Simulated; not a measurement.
# Cl2FHOTi: molecular dynamics, part 2 of 2

Aim: follow the molecule's vibrations and see whether its bonds hold. The start is relaxed first. Runs: 150 steps of 0.5 fs at constant energy, with velocities drawn for 100 K; 150 steps of 0.5 fs at constant energy, with velocities drawn for 100 K.

RHF/def2-SVP.

## 6. Frames from the trajectory

Extended XYZ, with forces in eV/Å:

```xyz
6
time_fs=9.5 T=78 dE=0.0115
Ti   -0.058   -0.090    0.023    0.011    0.358    0.477
Cl    0.002    0.004    2.235   -0.062    0.020   -0.166
O     1.525   -0.380   -0.534   -0.387   -0.001    0.001
H     2.410   -0.376   -0.838    0.621   -0.014   -0.201
Cl   -0.856    1.791   -0.815    0.047   -0.077    0.022
F    -1.070   -1.385   -0.444   -0.232   -0.287   -0.133
6
time_fs=19.0 T=70 dE=0.0153
Ti   -0.067   -0.085    0.024    0.155   -0.033    0.322
Cl    0.017   -0.005    2.236   -0.119    0.057   -0.200
O     1.530   -0.396   -0.511    0.057    0.135   -0.230
H     2.424   -0.289   -0.809   -0.154   -0.044    0.073
Cl   -0.857    1.797   -0.827    0.085   -0.130    0.062
F    -1.080   -1.392   -0.448   -0.025    0.016   -0.027
6
time_fs=28.0 T=44 dE=0.0291
Ti   -0.073   -0.081    0.029    0.151   -0.444   -0.020
Cl    0.028   -0.012    2.233   -0.149    0.089   -0.093
O     1.531   -0.405   -0.499    0.212    0.319   -0.294
H     2.427   -0.213   -0.773   -0.545   -0.150    0.189
Cl   -0.856    1.799   -0.837    0.112   -0.163    0.108
F    -1.090   -1.397   -0.452    0.218    0.349    0.111
6
time_fs=37.5 T=45 dE=0.0284
Ti   -0.076   -0.084    0.035   -0.023   -0.173   -0.099
Cl    0.037   -0.017    2.227   -0.153    0.101    0.102
O     1.522   -0.403   -0.495   -0.376    0.066   -0.131
H     2.400   -0.150   -0.720    0.345    0.038   -0.072
Cl   -0.852    1.798   -0.845    0.121   -0.174    0.141
F    -1.092   -1.390   -0.453    0.087    0.142    0.059
6
time_fs=47.0 T=35 dE=0.0337
Ti   -0.081   -0.089    0.039   -0.014    0.349   -0.019
Cl    0.042   -0.019    2.224   -0.141    0.097    0.261
O     1.510   -0.394   -0.503   -0.198   -0.086   -0.191
H     2.387   -0.101   -0.666    0.509    0.088   -0.095
Cl   -0.845    1.792   -0.850    0.086   -0.121    0.140
F    -1.091   -1.377   -0.451   -0.241   -0.327   -0.096
6
time_fs=56.0 T=42 dE=0.0301
Ti   -0.085   -0.089    0.043    0.179    0.156   -0.180
Cl    0.043   -0.020    2.226   -0.123    0.096    0.264
O     1.508   -0.382   -0.523    0.572    0.241   -0.182
H     2.404   -0.065   -0.620   -0.473   -0.237    0.033
Cl   -0.837    1.784   -0.852    0.016   -0.006    0.118
F    -1.099   -1.376   -0.453   -0.170   -0.250   -0.053
6
time_fs=65.5 T=45 dE=0.0286
Ti   -0.086   -0.088    0.043    0.200   -0.431   -0.342
Cl    0.042   -0.018    2.235   -0.099    0.091    0.080
O     1.510   -0.365   -0.550    0.050    0.176    0.086
H     2.409   -0.052   -0.574   -0.285   -0.158   -0.030
Cl   -0.828    1.776   -0.850   -0.060    0.122    0.086
F    -1.114   -1.385   -0.456    0.194    0.199    0.120
6
time_fs=75.0 T=37 dE=0.0324
Ti   -0.084   -0.093    0.038   -0.013   -0.362   -0.044
Cl    0.038   -0.013    2.245   -0.071    0.063   -0.169
O     1.505   -0.343   -0.574   -0.605   -0.203    0.100
H     2.399   -0.061   -0.541    0.569    0.119   -0.047
Cl   -0.820    1.770   -0.847   -0.117    0.186    0.057
F    -1.121   -1.387   -0.455    0.237    0.197    0.104
```

On run 1: The temperature starts at 100 K and averages 41 K in the second half, where it ranges from 32 to 49 K. About half is expected from a start at a minimum: kinetic energy passes into potential energy until both shares match. The total energy strays from its start by at most 0.01 meV/atom, 0.2 % of the mean kinetic energy, so a step of 0.5 fs is short enough over this time. The bonds all hold.

## 7. Run 2

150 steps of 0.5 fs at constant energy, with velocities drawn for 100 K, from the relaxed start. H is given a mass of 10 u.

input.yaml reads:

```yaml
crystal:
  periodic: [false, false, false]
  atoms:
    - { symbol: Ti, position_ang: [-0.049103, -0.088963, 0.03082] }
    - { symbol: Cl, position_ang: [-0.014625, 0.012675, 2.230423] }
    - { symbol: O, position_ang: [1.52888, -0.363398, -0.566268] }
    - { symbol: H, position_ang: [2.417955, -0.466415, -0.870801] }
    - { symbol: Cl, position_ang: [-0.854293, 1.783946, -0.802076] }
    - { symbol: F, position_ang: [-1.069516, -1.389345, -0.446097] }
basis:
  gaussian: { orbitals: def2-SVP }
hamiltonian:
  xc: hf
md:
  timestep: 0.5
  n_steps: 150
  ensemble: nve
  temperature: 100.0
  initial_velocities: maxwell_boltzmann
  seed: 540432
  masses: [{ species: H, mass: 10.0 }]
```

On the command line:

```console
$ dft run input.yaml --threads 1 --pin off --max-ram 2048MiB --backend cpu --events-out ev --progress --plain --runs-dir out
```

The log of the run, shortened:

```text
Warning: RAYON_NUM_THREADS=1 ignored (pool sized by the plan → 1); use --threads N
[...]
Functional definition: HF
[...]
1073 factors; integrals over basis functions are off by at most 5.3e-4 eV
[...]
mean field -52844.06919714 eV, -1941.9837239983 hartree, gradient 6.0e-5 eV, S^2 0.000000; 0 other end points of the search recorded, 0 dependent functions left out
[...]
reference -52844.06919714 eV, -1941.9837239983 hartree; 37, 37 occupied and 63, 63 virtual orbitals, 1073 factors
md step     0: t =     0.00 fs  T =   100.0 K  F+E_penalty+E_count = -52844.06919714 eV  E_kin = 0.051704 eV  conserved = -52844.01749314 eV  (41 SCF iters)
[...]
md step    19: t =     9.50 fs  T =    79.5 K  F+E_penalty+E_count = -52844.05857042 eV  E_kin = 0.041082 eV  conserved = -52844.01748814 eV  (69 SCF iters)
[...]
md step    38: t =    19.00 fs  T =    56.7 K  F+E_penalty+E_count = -52844.04678010 eV  E_kin = 0.029294 eV  conserved = -52844.01748580 eV  (43 SCF iters)
[...]
md step    57: t =    28.50 fs  T =    53.9 K  F+E_penalty+E_count = -52844.04537668 eV  E_kin = 0.027887 eV  conserved = -52844.01748977 eV  (43 SCF iters)
[...]
md step    74: t =    37.00 fs  T =    40.9 K  F+E_penalty+E_count = -52844.03864449 eV  E_kin = 0.021155 eV  conserved = -52844.01748995 eV  (43 SCF iters)
md step    75: t =    37.50 fs  T =    39.6 K  F+E_penalty+E_count = -52844.03794889 eV  E_kin = 0.020459 eV  conserved = -52844.01748994 eV  (43 SCF iters)
```

## 8. The output, continued: dynamics from the start

The log, continued, shortened:

```text
md step    76: t =    38.00 fs  T =    38.2 K  F+E_penalty+E_count = -52844.03721555 eV  E_kin = 0.019726 eV  conserved = -52844.01748983 eV  (43 SCF iters)
[...]
md step    94: t =    47.00 fs  T =    12.9 K  F+E_penalty+E_count = -52844.02417889 eV  E_kin = 0.006694 eV  conserved = -52844.01748445 eV  (43 SCF iters)
[...]
md step   112: t =    56.00 fs  T =    17.7 K  F+E_penalty+E_count = -52844.02663407 eV  E_kin = 0.009148 eV  conserved = -52844.01748576 eV  (43 SCF iters)
[...]
md step   130: t =    65.00 fs  T =    41.0 K  F+E_penalty+E_count = -52844.03870776 eV  E_kin = 0.021218 eV  conserved = -52844.01749021 eV  (43 SCF iters)
[...]
md step   148: t =    74.00 fs  T =    45.9 K  F+E_penalty+E_count = -52844.04123877 eV  E_kin = 0.023751 eV  conserved = -52844.01748800 eV  (43 SCF iters)
[...]
md step   149: t =    74.50 fs  T =    45.8 K  F+E_penalty+E_count = -52844.04114816 eV  E_kin = 0.023660 eV  conserved = -52844.01748801 eV  (43 SCF iters)
[...]
md step   150: t =    75.00 fs  T =    45.6 K  F+E_penalty+E_count = -52844.04104711 eV  E_kin = 0.023559 eV  conserved = -52844.01748800 eV  (68 SCF iters)
Total energy: -52844.04104711 eV, -1941.9826895039 hartree
Atom 0 at    -0.037726    -0.107644     0.036564 Å, force    -0.064720     0.315698    -0.401414 eV/Å
Atom 1 at    -0.080315     0.050488     2.209234 Å, force     0.109631    -0.060677     0.383681 eV/Å
Atom 2 at     1.538869    -0.327593    -0.588930 Å, force     0.120799    -0.096100     0.051765 eV/Å
Atom 3 at     2.361341    -0.524220    -1.015056 Å, force    -0.072304     0.031610     0.058084 eV/Å
Atom 4 at    -0.827263     1.808894    -0.754750 Å, force    -0.025750    -0.271523    -0.023318 eV/Å
Atom 5 at    -1.004657    -1.459111    -0.414325 Å, force    -0.067656     0.080993    -0.068798 eV/Å
Dipole moment:     0.615872    -0.188841    -0.271649 e Å
```

It took 7.1 min on 1 thread of Arm Neoverse V1, shared host; peak memory 0.21 GiB.

## 9. The trajectory

One step in 6; energies are changes from step 0:

| time (fs) | T (K) | potential energy change (meV/atom) | total energy change (meV/atom) |
| --- | --- | --- | --- |
| 0.0 | 100 | 0.0 | 0.00 |
| 3.0 | 97 | 0.2 | 0.00 |
| 6.0 | 90 | 0.8 | 0.00 |
| 9.0 | 81 | 1.6 | 0.00 |
| 12.0 | 71 | 2.5 | 0.00 |
| 15.0 | 63 | 3.2 | 0.00 |
| 18.0 | 58 | 3.6 | 0.00 |
| 21.0 | 55 | 3.9 | 0.00 |
| 24.0 | 54 | 4.0 | 0.00 |
| 27.0 | 54 | 3.9 | 0.00 |
| 30.0 | 53 | 4.0 | 0.00 |
| 33.0 | 49 | 4.4 | 0.00 |
| 36.0 | 43 | 4.9 | 0.00 |
| 39.0 | 35 | 5.6 | 0.00 |
| 42.0 | 25 | 6.4 | 0.00 |
| 45.0 | 17 | 7.2 | 0.00 |
| 48.0 | 12 | 7.6 | 0.00 |
| 51.0 | 10 | 7.8 | 0.00 |
| 54.0 | 13 | 7.5 | 0.00 |
| 57.0 | 20 | 6.9 | 0.00 |
| 60.0 | 29 | 6.2 | 0.00 |
| 63.0 | 36 | 5.5 | 0.00 |
| 66.0 | 43 | 4.9 | 0.00 |
| 69.0 | 46 | 4.6 | 0.00 |
| 72.0 | 46 | 4.6 | 0.00 |
| 75.0 | 46 | 4.7 | 0.00 |

time (fs), T (K) and a bar:
```
      0.0        100 ##############################
      3.5         96 #############################
      6.5         89 ##########################
     10.0         78 #######################
     13.0         68 ###################
     16.5         60 #################
     19.5         56 ###############
     23.0         54 ###############
     26.0         54 ###############
     29.5         53 ##############
     32.5         50 #############
     36.0         43 ###########
     39.0         35 ########
     42.5         24 ####
     45.5         16 ##
     49.0         11 
     52.0         10 
     55.5         16 ##
     58.5         24 #####
     62.0         34 ########
     65.0         41 ##########
     68.5         46 ############
     71.5         46 ############
     75.0         46 ############
```

## 10. Frames from the trajectory

Extended XYZ, with forces in eV/Å:

```xyz
6
time_fs=9.5 T=79 dE=0.0106
Ti   -0.048   -0.096    0.039   -0.221    0.171   -0.528
Cl   -0.029    0.019    2.216    0.041    0.000    0.335
O     1.523   -0.359   -0.579    0.045   -0.013    0.057
H     2.407   -0.475   -0.891    0.023    0.002   -0.006
Cl   -0.848    1.805   -0.795    0.076   -0.305    0.110
F    -1.048   -1.421   -0.431    0.036    0.146    0.032
6
time_fs=19.0 T=57 dE=0.0224
Ti   -0.050   -0.101    0.038   -0.137    0.316   -0.614
Cl   -0.042    0.025    2.209    0.065   -0.004    0.425
O     1.519   -0.355   -0.589    0.060   -0.015    0.083
H     2.398   -0.484   -0.912    0.002    0.007    0.005
Cl   -0.840    1.819   -0.786    0.071   -0.425    0.121
F    -1.025   -1.446   -0.415   -0.062    0.120   -0.021
6
time_fs=28.0 T=54 dE=0.0237
Ti   -0.053   -0.100    0.028    0.080    0.276   -0.227
Cl   -0.053    0.030    2.212    0.075   -0.013    0.210
O     1.518   -0.352   -0.595   -0.009    0.008    0.092
H     2.390   -0.492   -0.931    0.034    0.002   -0.002
Cl   -0.831    1.823   -0.774   -0.008   -0.337    0.031
F    -1.006   -1.465   -0.400   -0.172    0.064   -0.104
6
time_fs=37.5 T=40 dE=0.0312
Ti   -0.057   -0.095    0.013    0.157   -0.076    0.343
Cl   -0.063    0.036    2.220    0.084   -0.021   -0.120
O     1.518   -0.348   -0.596    0.085    0.014    0.015
H     2.382   -0.499   -0.951   -0.031    0.013    0.031
Cl   -0.822    1.820   -0.762   -0.133   -0.092   -0.122
F    -0.994   -1.482   -0.390   -0.162    0.163   -0.146
6
time_fs=47.0 T=13 dE=0.0450
Ti   -0.057   -0.091    0.005    0.192   -0.419    0.675
Cl   -0.071    0.041    2.224    0.092   -0.028   -0.309
O     1.521   -0.344   -0.596   -0.013    0.041    0.029
H     2.374   -0.506   -0.969    0.062   -0.004   -0.003
Cl   -0.815    1.815   -0.752   -0.231    0.123   -0.239
F    -0.988   -1.490   -0.385   -0.102    0.288   -0.153
6
time_fs=56.0 T=18 dE=0.0426
Ti   -0.054   -0.093    0.007    0.189   -0.313    0.630
Cl   -0.076    0.045    2.223    0.101   -0.041   -0.244
O     1.525   -0.338   -0.595    0.120   -0.008   -0.023
H     2.369   -0.513   -0.986   -0.048    0.019    0.048
Cl   -0.815    1.812   -0.748   -0.234    0.128   -0.246
F    -0.987   -1.488   -0.388   -0.128    0.215   -0.165
6
time_fs=65.5 T=42 dE=0.0300
Ti   -0.047   -0.101    0.021    0.193    0.079    0.165
Cl   -0.080    0.048    2.215    0.107   -0.055    0.043
O     1.532   -0.332   -0.594   -0.067   -0.017    0.099
H     2.364   -0.519   -1.001    0.073   -0.005   -0.012
Cl   -0.819    1.811   -0.750   -0.143   -0.071   -0.144
F    -0.993   -1.475   -0.398   -0.163    0.069   -0.151
6
time_fs=75.0 T=46 dE=0.0281
Ti   -0.038   -0.108    0.037   -0.065    0.316   -0.401
Cl   -0.080    0.051    2.209    0.110   -0.061    0.384
O     1.539   -0.328   -0.589    0.121   -0.096    0.052
H     2.361   -0.524   -1.015   -0.072    0.032    0.058
Cl   -0.827    1.809   -0.755   -0.026   -0.272   -0.023
F    -1.005   -1.459   -0.414   -0.068    0.081   -0.069
```

Reading of run 2. The temperature starts at 100 K and averages 29 K in the second half, where it ranges from 10 to 47 K. The total energy strays from its start by at most 0.00 meV/atom, under 0.1 % of the mean kinetic energy, which is good for a step of 0.5 fs. No bond forms or breaks.

## 11. What came out

What follows sums up all 2 parts.

```
                                 quantity                                   value
                  relaxation of the start                11 moves, 1.428 eV lower
                            run 1: length                     150 steps of 0.5 fs
  run 1: temperature, first and last step                            100 and 37 K
          run 1: temperature, second half              mean 41 K, from 32 to 49 K
     run 1: potential energy, second half  +5 meV/atom from this run's first step
run 1: largest change of the total energy                           0.01 meV/atom
            run 1: bonds formed or broken                                       0
                            run 2: length                     150 steps of 0.5 fs
  run 2: temperature, first and last step                            100 and 46 K
          run 2: temperature, second half              mean 29 K, from 10 to 47 K
     run 2: potential energy, second half  +6 meV/atom from this run's first step
run 2: largest change of the total energy                           0.00 meV/atom
            run 2: bonds formed or broken                                       0
```

What this shows: Mean temperatures of the second halves: 41 K, 29 K. No bond formed or broke in any run. A run of 75 fs with 6 atoms shows the motion but fixes no equilibrium value.
